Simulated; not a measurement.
# NbInS4: one candidate of a structure search

Aim: relax a trial structure of NbInS4 and see where it ends.

Computed with an electronic-structure code (DFT PBE, scalar-relativistic, plane waves, PAW, unless a step's input says otherwise).

1 further run of the same task is left out (set aside as unsound or not needed).

### Step 1. Starting point

The structure is hexagonal, space group P6/mmm (No. 191). The conventional cell has a = 3.944 Å, b = 3.944 Å, c = 8.334 Å, α = 90.00°, β = 90.00°, γ = 120.00°. Around Nb (site symmetry 6/mmm) lie 12 S at 3.05 Å. In (site symmetry 6/mmm) is surrounded by 12 S at 3.12 Å. S (site symmetry 3m) is surrounded by 3 S at 2.28 Å and 3 Nb at 3.05 Å and 3 In at 3.12 Å.

Structure file:

```cif
data_structure
_symmetry_space_group_name_H-M 'P 1'
_symmetry_Int_Tables_number 1
_cell_length_a 3.9443
_cell_length_b 3.9443
_cell_length_c 8.3335
_cell_angle_alpha 90.000
_cell_angle_beta 90.000
_cell_angle_gamma 120.000
_cell_volume 112.28
loop_
_atom_site_label
_atom_site_type_symbol
_atom_site_fract_x
_atom_site_fract_y
_atom_site_fract_z
_atom_site_occupancy
Nb1 Nb 0.00000 0.00000 0.50000 1
In1 In 0.00000 0.00000 0.00000 1
S1 S 0.33333 0.66667 0.74380 1
S2 S 0.33333 0.66667 0.25620 1
S3 S 0.66667 0.33333 0.74380 1
S4 S 0.66667 0.33333 0.25620 1
```

A structure generator made this guess: species swapped into a database cell of TiB4Mo (P6/mmm, No. 191), with Nb on the Ti sites, S on the B sites and In on the Mo sites. Lengths come from tabulated atomic sizes and are only a guess.

### Step 2. A first look at the guess

The input, input.yaml:

```yaml
crystal:
  lattice:
    - [3.94434828, 0.0, 0.0]
    - [-1.97217414, 3.41590581, 0.0]
    - [0.0, 0.0, 8.33350212]
  atoms:
    - { symbol: Nb, position: [0.0, 0.0, 0.5] }
    - { symbol: In, position: [0.0, 0.0, 0.0] }
    - { symbol: S, position: [0.33333333, 0.66666667, 0.74380201] }
    - { symbol: S, position: [0.33333333, 0.66666667, 0.25619799] }
    - { symbol: S, position: [0.66666667, 0.33333333, 0.74380201] }
    - { symbol: S, position: [0.66666667, 0.33333333, 0.25619799] }
basis:
  ecutwfc: 420
kpoints:
  mp_grid: { grid: [6, 6, 2] }
hamiltonian:
  xc: pbe
scf:
  occupations: { method: gaussian, width: 0.1 }
  lower_state_search: "off"
output:
  forces: true
  stress: true
  eigenvalues: true
```

Launch:

```
$ dft run input.yaml --threads 1 --pin off --max-ram 2560MiB --backend cpu --events-out ev --progress --plain --runs-dir out
```

Output, cut to the lines that bear on the results:

```text
[...]
SCF converged after 8 iterations
Free energy (F): -13753.312058 eV
[...]
E sigma→0 (E₀):  -13753.290520 eV
Entropy (-TS):   -0.043076 eV (-7.179 meV/atom)
Fermi energy:    11.288599 eV
[...]
--- Forces (eV/Å), atoms counted from 1 ---
  atom   1  Nb    -0.00000000    -0.00000000     0.00000000
  atom   2  In    -0.00000000    -0.00000000     0.00000000
  atom   3  S     -0.00000000     0.00000000    -1.61003551
  atom   4  S     -0.00000000     0.00000000     1.61003551
  atom   5  S     -0.00000000    -0.00000000    -1.61003551
  atom   6  S     -0.00000000    -0.00000000     1.61003551
[...]
--- Stress (GPa, compression-positive) ---
       14.973504      -0.000000       0.000000
        0.000000      14.973504       0.000000
        0.000000       0.000000     -14.657320
  P = ⅓ Tr σ = 5.0966 GPa (50.966 kbar)
--- Band table (eV; the first three rows and the last of 14) ---
[...]
```

Wall time 2.8 s (1 thread of Intel Xeon at 2.70GHz, shared host); peak memory 0.41 GiB.

From the probe: pressure 5.1 GPa, largest force 1.61 eV/Å, gap on this mesh none (metal). A guess like this is first relaxed loosely on the coarse mesh.

### Step 3. A loose first relaxation

Changes to input.yaml since step 2:

```diff
@@ -25 +25,9 @@
   eigenvalues: true
+  populations: true
+magnetization:
+  spin_polarized: true
+relax:
+  adjacent_minimum: "off"
+  f_tol: 0.04
+  max_steps: 70
+  cell: { stress_tol: 0.4 }
```

Launch:

```
$ dft run input.yaml --threads 1 --pin off --max-ram 2560MiB --backend cpu --events-out ev --progress --plain --runs-dir out
```

Output:

```text
Warning: RAYON_NUM_THREADS=1 ignored (pool sized by the plan → 1); use --threads N
band count auto-derived: 33 (N_el = 50.0; filled up to band 25; 31 by the electrons, moments and atoms)
Engine: dft, x86_64-unknown-linux-gnu
Pseudopotentials: kind: paw
Pseudopotential: Nb, paw, valence charge 13, recommended cutoff 420 eV (normal), Nb.paw
Pseudopotential: In, paw, valence charge 13, recommended cutoff 420 eV (normal), In.paw
Pseudopotential: S, paw, valence charge 6, recommended cutoff 420 eV (normal), S.paw
Functional definition: PBE
  parameter kappa = 0.804
  parameter beta = 0.06672455060314922
  exchange = pbe_x(kappa = kappa, mu = beta*pi^2/3)
  correlation = pbe_c(beta = beta)
Crystal: 6 atoms, lattice volume = 112.282 Å³
Basis set: ecut = 420 eV, 2223 PW (Γ), exchange–correlation on 54×54×120 points (8 copies of the dense FFT grid, shifted against one another)
Bands: 33, of which v1, the nominal top of the filled ones, is band 25 counted from 1 (24 counted from 0)
Symmetry: 24 space group operations
Space group: P6/mmm (ITA 191), of the structure as read, at distance tolerance 4.8e-5 Å
k-points: 14 of 72
Non-local potential: Nb, projectors of the file, l = 0: 3, l = 1: 2, l = 2: 2, l = 3: 1
Non-local potential: In, projectors of the file, l = 0: 2, l = 1: 2, l = 2: 2, l = 3: 2
Non-local potential: S, projectors of the file, l = 0: 2, l = 1: 2, l = 2: 2
PAW form: soft (Blöchl's): semilocal exchange-correlation on the pseudo side does not see the compensation charge
PAW one-centre angular grid: Nb, 590 points (default); XC on 64 Gauss nodes
PAW one-centre angular grid: In, 590 points (default); XC on 64 Gauss nodes
PAW one-centre angular grid: S, 110 points (default); XC on 64 Gauss nodes
Initial density: superposition of atomic densities (chi_scale 0.1, normalization cell, long waves kept (reshape's long-wave potential 0.10 eV rms))
Initial wavefunctions: pseudopotential atomic-orbital guess
Functional: x = pbe(κ = 0.804, μ = 0.2195149727645171), c = pbe(β = 0.06672455060314922)
SCF iter   1: F=—  HF=-13753.813096 eV  |F-HF|=—  |Δ(HF+E_count)|=         —  Δρ=1.95e-2 (↑1.95e-2 ↓1.95e-2)  dr2=5.90e0  dr2_m=0.00e0  M=0.000 μB ∫|m|=0.000 μB  β_m=0.30  ethr=3.10e-3  ⟨swp⟩=6.1  Hψ=2060  notcnv=0
preconditioner: auto → Kerker (q_TF=auto, 2.384 Å⁻¹)  [metal: Δε(μ)=0.038 eV  Ē_g=10.211 eV  σ=0.100 eV  W_gap=0.21  n_scr=36 (ndim 8)  ℏωp=22.7 eV  f_vac=0.000  D(μ)=10.46/eV (n_scr^D=136)]
spin=Collinear: Kerker preconditioning applied to the charge; magnetization (m = ρ↑ − ρ↓) channel mixes plain (no charge-response kernel on spin).
SCF iter   2: F=—  HF=-13748.957303 eV  |F-HF|=—  |Δ(HF+E_count)|=    4.86e0  Δρ=5.65e-2 (↑5.65e-2 ↓4.69e-2)  dr2=3.67e0  dr2_m=2.54e0  M=6.590 μB ∫|m|=6.591 μB  ethr=3.10e-3  ⟨swp⟩=2.0  Hψ=648  notcnv=0  defer=15
Mixer restart at iter 2: flushing history
SCF iter   3: F=—  HF=-13752.922992 eV  |F-HF|=—  |Δ(HF+E_count)|=         —  Δρ=2.36e-2 (↑2.36e-2 ↓2.11e-2)  dr2=8.00e-1  dr2_m=4.16e-1  M=3.259 μB ∫|m|=3.278 μB  β_m=0.30  ethr=3.10e-3  ⟨swp⟩=3.8  Hψ=1935  notcnv=0  defer=24
SCF iter   4: F=—  HF=-13753.078010 eV  |F-HF|=—  |Δ(HF+E_count)|=   1.55e-1  Δρ=2.05e-2 (↑2.05e-2 ↓1.76e-2)  dr2=2.61e-1  dr2_m=3.28e-1  M=2.721 μB ∫|m|=2.745 μB  β_m=0.65  ethr=1.60e-3  ⟨swp⟩=1.3  Hψ=1160  notcnv=0  defer=40
SCF iter   5: F=—  HF=-13753.366927 eV  |F-HF|=—  |Δ(HF+E_count)|=   2.89e-1  Δρ=7.66e-3 (↑7.66e-3 ↓5.67e-3)  dr2=3.73e-1  dr2_m=2.58e-2  M=2.402 μB ∫|m|=2.463 μB  β_m=0.68  ethr=5.22e-4  ⟨swp⟩=2.6  Hψ=1638  notcnv=0  defer=43
SCF iter   6: F=—  HF=-13753.386856 eV  |F-HF|=—  |Δ(HF+E_count)|=   1.99e-2  Δρ=1.45e-3 (↑1.45e-3 ↓1.45e-3)  dr2=2.18e-2  dr2_m=7.69e-4  M=1.938 μB ∫|m|=2.110 μB  β_m=0.80  ethr=5.22e-4  ⟨swp⟩=1.1  Hψ=938  notcnv=0  defer=43
SCF iter   7: F=—  HF=-13753.387867 eV  |F-HF|=—  |Δ(HF+E_count)|=   1.01e-3  Δρ=7.89e-4 (↑7.89e-4 ↓6.21e-4)  dr2=1.04e-2  dr2_m=1.57e-4  M=1.951 μB ∫|m|=2.097 μB  β_m=0.84  ethr=4.36e-5  ⟨swp⟩=1.5  Hψ=1015  notcnv=0  defer=37
SCF iter   8: F=—  HF=-13753.387707 eV  |F-HF|=—  |Δ(HF+E_count)|=   1.60e-4  Δρ=2.77e-4 (↑2.77e-4 ↓2.50e-4)  dr2=7.16e-4  dr2_m=4.09e-5  M=1.927 μB ∫|m|=2.066 μB  β_m=0.87  ethr=2.08e-5  ⟨swp⟩=1.4  Hψ=936  notcnv=0  defer=37
SCF iter   9: F=—  HF=-13753.387764 eV  |F-HF|=—  |Δ(HF+E_count)|=   5.65e-5  Δρ=9.53e-5 (↑9.53e-5 ↓7.09e-5)  dr2=1.09e-5  dr2_m=4.70e-6  M=1.928 μB ∫|m|=2.061 μB  β_m=0.94  ethr=1.43e-6  ⟨swp⟩=2.1  Hψ=1301  notcnv=0  defer=37
SCF iter  10: F=—  HF=-13753.387767 eV  |F-HF|=—  |Δ(HF+E_count)|=   3.46e-6  Δρ=1.32e-5 (↑1.32e-5 ↓1.28e-5)  dr2=4.32e-7  dr2_m=8.50e-8  M=1.933 μB ∫|m|=2.063 μB  β_m=0.97  ethr=2.19e-8  ⟨swp⟩=2.0  Hψ=1608  notcnv=0  defer=42
SCF iter  11: F=—  HF=-13753.387768 eV  |F-HF|=—  |Δ(HF+E_count)|=   1.82e-7  Δρ=6.48e-6 (↑6.48e-6 ↓2.97e-6)  dr2=1.46e-7  dr2_m=1.17e-8  M=1.932 μB ∫|m|=2.063 μB  β_m=0.98  ethr=2.00e-10  ⟨swp⟩=8.2  Hψ=4026  notcnv=0
iter 12 did not close the SCF: its close was put off for a magnetic moment that had not settled (scf_convergence_deferred on its scf_iter line)
SCF iter  12: F=-13753.387768 eV  HF=-13753.387768 eV  |F-HF|=5.94e-8  |Δ(HF+E_count)|=   1.38e-8  Δρ=3.84e-6 (↑3.84e-6 ↓1.04e-6)  dr2=6.83e-8  dr2_m=3.89e-9  M=1.932 μB ∫|m|=2.063 μB  β_m=0.99  ethr=2.00e-10  ⟨swp⟩=3.1  Hψ=2469  notcnv=0
SCF iter  13: F=-13753.387768 eV  HF=-13753.387768 eV  |F-HF|=1.52e-8  |Δ(HF+E_count)|=  3.02e-10  Δρ=1.12e-6 (↑1.12e-6 ↓9.59e-7)  dr2=1.62e-8  dr2_m=5.44e-11  M=1.932 μB ∫|m|=2.063 μB  ethr=1.37e-10  ⟨swp⟩=2.0  Hψ=2609  notcnv=0
the search or the solves at the SCF's close seem to have found levels that the self-consistency loop had missed (the run counts 1). By its estimate they hold under 1e-12 electrons; where the run keeps them, the occupations were computed again with them
SCF 1 converged in 13 iterations: F = -13753.387768 eV  dr2 = 1.62e-8
relax step   1: F+E_penalty+E_count = -13753.38776761 eV  Δ(F+E_penalty+E_count) = +0.000e0 eV  max|allowed force component| = 1.397e0 eV/Å  Δτ_max = 0.0000 Å  P = +6.741 GPa  Ω = 112.282 Å³  (13 SCF iters, dr2 threshold 1.00e-7 eV, accepted)
[... from here on, the SCF cycles and remarks between the steps are left out ...]
relax step   2: F+E_penalty+E_count = -13755.44611596 eV  Δ(F+E_penalty+E_count) = -2.058e0 eV  max|allowed force component| = 1.214e0 eV/Å  Δτ_max = 0.1931 Å  P = +3.951 GPa  Ω = 113.288 Å³  energy of the carried Pulay correction = -1.411e-4 eV  (10 SCF iters, dr2 threshold 6.00e-7 eV, accepted)
relax step   3: F+E_penalty+E_count = -13756.52740006 eV  Δ(F+E_penalty+E_count) = -1.081e0 eV  max|allowed force component| = 5.930e-1 eV/Å  Δτ_max = 0.1544 Å  P = +2.704 GPa  Ω = 113.762 Å³  energy of the carried Pulay correction = -2.071e-4 eV  (10 SCF iters, dr2 threshold 6.00e-7 eV, accepted)
relax step   4: F+E_penalty+E_count = -13756.69746414 eV  Δ(F+E_penalty+E_count) = -1.701e-1 eV  max|allowed force component| = 4.466e-1 eV/Å  Δτ_max = 0.1399 Å  P = +1.946 GPa  Ω = 116.121 Å³  energy of the carried Pulay correction = -5.317e-4 eV  (11 SCF iters, dr2 threshold 6.00e-7 eV, accepted)
relax step   5: F+E_penalty+E_count = -13756.74913015 eV  Δ(F+E_penalty+E_count) = -5.167e-2 eV  max|allowed force component| = 8.923e-2 eV/Å  Δτ_max = 0.0713 Å  P = -1.438 GPa  Ω = 119.612 Å³  energy of the carried Pulay correction = -9.998e-4 eV  (8 SCF iters, dr2 threshold 6.00e-7 eV, accepted)
relax step   6: F+E_penalty+E_count = -13756.76396889 eV  Δ(F+E_penalty+E_count) = -1.484e-2 eV  max|allowed force component| = 3.595e-3 eV/Å  Δτ_max = 0.0140 Å  P = +0.030 GPa  Ω = 117.860 Å³  energy of the carried Pulay correction = -7.667e-4 eV  (7 SCF iters, dr2 threshold 6.00e-7 eV, accepted)
relax step   7: F+E_penalty+E_count = -13756.76684460 eV  Δ(F+E_penalty+E_count) = -2.876e-3 eV  max|allowed force component| = 4.056e-3 eV/Å  Δτ_max = 0.0000 Å  P = +0.056 GPa  Ω = 117.860 Å³  stress off target by 1.29e-1 GPa  SCF on the basis re-selected at this cell (its energy is not comparable with the rows above)  (5 SCF iters)
basis re-selected at this cell: Δ(F+E_penalty+E_count) = -2.876e-3 eV, ΔP = +0.026 GPa vs the last step (what re-selecting the basis moved, of the pressure what is left beyond the Pulay correction that the steps carried, after the strain that the cell walked since its last selection, with what the two solves' SCF thresholds leave and, on support functions, any second-order correction that the steps lacked; it is no measure of the basis error at this ecutwfc). The dense FFT grid was sized anew with the basis: this SCF ran on 30×30×50 points, the steps before it on 27×27×60, so part of this shift can come from that change (see relax.cell in the input reference). This SCF's stress stands 1.29e-1 GPa from its target on what of the cell is left free (relax.cell.stress_tol is 4.00e-1 GPa) and its largest allowed force component is 4.06e-3 eV/Å (relax.f_tol is 4.00e-2 eV/Å): within both
SCF converged after 5 iterations
Magnetization: 0.9552 μB (25.4776 up, 24.5224 down)
Absolute magnetization: 1.1674 μB (∫|ρ↑−ρ↓|, with the PAW one-centre terms)
Spin contamination: 0.0340 ħ² per cell (⟨S²⟩ above its minimum at these occupations)
Per-site moments (μB) at R_I (Å): [(0.7354831159928739, 1.1784225165748905), (0.027905164717595944, 1.3867860805927843), (-0.022508487995200586, 1.023314104672569), (-0.0225084879952006, 1.023314104672569), (-0.02250848799520062, 1.023314104672569), (-0.022508487995200638, 1.023314104672569)]
Free energy (F): -13756.766845 eV
Harris-Foulkes:  -13756.766845 eV  (|F-HF|=3.58e-10)
Internal energy: -13756.755058 eV  (E = F + TS)
E sigma→0 (E₀):  -13756.760951 eV
Entropy (-TS):   -0.011787 eV (-1.964 meV/atom)
Fermi energy:    9.841070 eV
--- Per-component energies (eV) ---
  E_band       = -139.963295
  E_kinetic    = 1054.120552
  E_local      = -2606.175470  (includes V_loc(G=0)·N_el)
  E_nonlocal   = 603.109261
  E_hartree    = 944.967866
  E_xc         = -778.064394
  E_vxc        = -660.047358  (∫ρ·V_xc dr)
  E_paw        = -9623.312438  (= ΣΔE_a)
  E_vpaw       = -420.905787  (= ΣTr[D̂ρ^β])
  E_aug_tail   = 0.000041  (compensation charges beyond the density's cutoff)
  E_ewald      = -3351.400477
  E_smearing   = -0.011787  (= −TS)
  E_closure    = -0.000000  (closes the sum)
  Σ components = -13756.766845   (vs F -13756.766845, Δ=0.00e0)
--- Forces (eV/Å), atoms counted from 1 ---
  atom   1  Nb    -0.00000000    -0.00000000     0.00000000
  atom   2  In     0.00000000     0.00000000     0.00000000
  atom   3  S      0.00000000    -0.00000000    -0.00405553
  atom   4  S     -0.00000000    -0.00000000     0.00405553
  atom   5  S     -0.00000000     0.00000000    -0.00405553
  atom   6  S     -0.00000000     0.00000000     0.00405553
  max |Σ_I F_I| component: 1.30e-16 eV/Å
--- Stress (GPa, compression-positive) ---
        0.018577      -0.000000      -0.000000
       -0.000000       0.018577       0.000000
       -0.000000       0.000000       0.129372
  P = ⅓ Tr σ = 0.0555 GPa (0.555 kbar)
--- Band table (eV; the first three rows and the last of 28) ---
  k-point 0 ↑: bands = ["-46.0979", "-22.1582", "-22.1519", "-22.1519", "-6.2723", "-5.1267", "-4.3347", "-4.3347", "-4.3160", "-4.3024", "-4.3024", "-0.6620", "0.3509", "2.3093", "3.5264", "3.5264", "4.8916", "4.8916", "6.7816", "7.0373", "7.0654", "7.0654", "8.0058", "8.2268", "8.2268", "9.4965", "10.4967", "10.4967", "10.9751", "12.9707", "13.3472", "13.3472", "14.6722"]
[... 3 lines left out ...]
--- Relaxed structure (6 steps of the walk, 6 accepted, 1 SCFs on fresh bases) ---
  F+E_penalty+E_count = -13756.76684460 eV   max|allowed force component| = 4.056e-3 eV/Å   (the final SCF, on the basis selected at the relaxed cell)
  cell:  # Å, volume = 117.8604 Å³
    - [4.296804900350899, 8.39804578565498e-34, 0.0]
    - [-2.1484024501754493, 3.721142198809342, 0.0]
    - [0.0, 0.0, 7.371333503120318]
  atoms:
    - { symbol: Nb, position: [-2.1789771835748533e-34, -6.891040054276777e-35, 0.5000000000000001] }
    - { symbol: In, position: [-1.0222434641164024e-34, -1.2529163735048675e-35, 0.0] }
    - { symbol: S, position: [0.33333333333333337, 0.6666666666666667, 0.6921898046062376] }
    - { symbol: S, position: [0.33333333333333337, 0.6666666666666667, 0.3078101953937624] }
    - { symbol: S, position: [0.6666666666666667, 0.33333333333333337, 0.6921898046062376] }
    - { symbol: S, position: [0.6666666666666667, 0.33333333333333337, 0.3078101953937624] }
--- Löwdin populations: 6 sites ---
  site symbol       q [e]    m [muB]
     0     Nb     12.5038     1.0027
     1     In     12.8731     0.0543
     2      S      6.0467    -0.0294
     3      S      6.0467    -0.0294
     4      S      6.0467    -0.0294
     5      S      6.0467    -0.0294
  spilling = 0.008725 (of n_electrons = 50.000000)
```

Wall time 57 s (1 thread of Intel Xeon at 2.70GHz, shared host); peak memory 0.48 GiB.

Step by step:

```
step  energy from step 1 (eV/cell)  largest force component (eV/Å)  pressure (GPa)  volume (Å³)
   1                        0.0000                          1.3965            6.74       112.28
   2                       -2.0583                          1.2137            3.95       113.29
   3                       -3.1396                          0.5930            2.70       113.76
   4                       -3.3097                          0.4466            1.95       116.12
   5                       -3.3614                          0.0892           -1.44       119.61
   6                       -3.3762                          0.0036            0.03       117.86
   7                       -3.3791                          0.0041            0.06       117.86
```

Step 1 is the start. Step 7 repeats the geometry before it on a plane-wave basis chosen anew for that cell, so its energy need not be comparable with the rows above.

|  | before | after | change |
| --- | --- | --- | --- |
| a (Å) | 3.944 | 4.297 | +8.9 % |
| b (Å) | 3.944 | 4.297 | +8.9 % |
| c (Å) | 8.334 | 7.371 | -11.5 % |
| volume (Å³/atom) | 18.71 | 19.64 | +5.0 % |
| shortest distance (Å) | 2.277 | 2.481 | +8.9 % |
| space group (0.01 Å) | P6/mmm | P6/mmm | same |

The run keeps the 24 symmetry operations of the start, so it could not have lowered the symmetry.

Per atom:

```csv
atom,moment in the atom's sphere (μB),Löwdin electrons
Nb1,0.74,12.50
In2,0.03,12.87
S3,-0.02,6.05
S4,-0.02,6.05
S5,-0.02,6.05
S6,-0.02,6.05
```

The Löwdin counts miss 0.44 of the 50 electrons, which the atomic orbitals do not span, so they are no charges.

### Step 4. Another rough relaxation

The end of the coarse run is made exact in the group found at a tolerance of 0.06 Å and reduced to its primitive cell.

The input, input.yaml:

```yaml
crystal:
  lattice:
    - [4.2968049004, 0.0, 0.0]
    - [-2.1484024502, 3.7211421988, 0.0]
    - [0.0, 0.0, 7.3713335031]
  atoms:
    - { symbol: Nb, position: [0.0, 0.0, 0.5], spin: 0.81 }
    - { symbol: In, position: [0.0, 0.0, 0.0] }
    - { symbol: S, position: [0.3333333333, 0.6666666667, 0.6921898046] }
    - { symbol: S, position: [0.3333333333, 0.6666666667, 0.3078101954] }
    - { symbol: S, position: [0.6666666667, 0.3333333333, 0.6921898046] }
    - { symbol: S, position: [0.6666666667, 0.3333333333, 0.3078101954] }
basis:
  ecutwfc: 420
kpoints:
  mp_grid: { grid: [6, 6, 4] }
hamiltonian:
  xc: pbe
scf:
  occupations: { method: gaussian, width: 0.1 }
  lower_state_search: "off"
output:
  forces: true
  stress: true
  eigenvalues: true
  populations: true
magnetization:
  spin_polarized: true
relax:
  adjacent_minimum: "off"
  f_tol: 0.04
  max_steps: 70
  cell: { stress_tol: 0.4 }
```

Launch:

```
$ dft run input.yaml --threads 1 --pin off --max-ram 2560MiB --backend cpu --events-out ev --progress --plain --runs-dir out
```

Output, cut to the lines that bear on the results:

```text
[...]
relax step   2: F+E_penalty+E_count = -13756.76391814 eV  Δ(F+E_penalty+E_count) = -9.823e-11 eV  max|allowed force component| = 2.124e-2 eV/Å  Δτ_max = 0.0000 Å  P = +0.038 GPa  Ω = 117.860 Å³  stress off target by 2.11e-1 GPa  SCF on the basis re-selected at this cell (its energy is not [...]
SCF converged after 3 iterations
Magnetization: 0.9638 μB (25.4819 up, 24.5181 down)
Absolute magnetization: 1.1307 μB (∫|ρ↑−ρ↓|, with the PAW one-centre terms)
Spin contamination: 0.0471 ħ² per cell (⟨S²⟩ above its minimum at these occupations)
Per-site moments (μB) at R_I (Å): [(0.7284959359902817, 1.1784225165686477), (0.02711287796733181, 1.3867860806072099), (-0.016929119323361986, 1.0233141046771315), (-0.01692911932336195, 1.0233141046771315), (-0.016929119323361982, 1.0233141046771315), (-0.016929119323362045, 1.0233141046771315)]
[...]
  cell:  # Å, volume = 117.8604 Å³
    - [4.296804900370056, 0.0, 0.0]
    - [-2.148402450185028, 3.721142198825932, 0.0]
    - [0.0, 0.0, 7.3713335031]
  atoms:
    - { symbol: Nb, position: [0.0, 0.0, 0.5] }
    - { symbol: In, position: [0.0, 0.0, 0.0] }
    - { symbol: S, position: [0.33333333333333337, 0.6666666666666667, 0.6921898046000001] }
    - { symbol: S, position: [0.33333333333333337, 0.6666666666666667, 0.30781019540000004] }
    - { symbol: S, position: [0.6666666666666667, 0.33333333333333337, 0.6921898046000001] }
    - { symbol: S, position: [0.6666666666666667, 0.33333333333333337, 0.30781019540000004] }
--- Löwdin populations: 6 sites ---
  site symbol       q [e]    m [muB]
     0     Nb     12.5078     0.9896
     1     In     12.8709     0.0473
     2      S      6.0467    -0.0221
     3      S      6.0467    -0.0221
     4      S      6.0467    -0.0221
     5      S      6.0467    -0.0221
  spilling = 0.008693 (of n_electrons = 50.000000)
```

Run time: 23 s. Hardware: 1 thread of Intel Xeon at 2.70GHz, shared host; peak memory 0.51 GiB.

Site by site:

```csv
atom,moment in the atom's sphere (μB),Löwdin electrons
Nb1,0.73,12.51
In2,0.03,12.87
S3,-0.02,6.05
S4,-0.02,6.05
S5,-0.02,6.05
S6,-0.02,6.05
```

The Löwdin counts miss 0.43 of the 50 electrons, which the atomic orbitals do not span, so they are no charges.

(Part 1 of 2 ends here.)
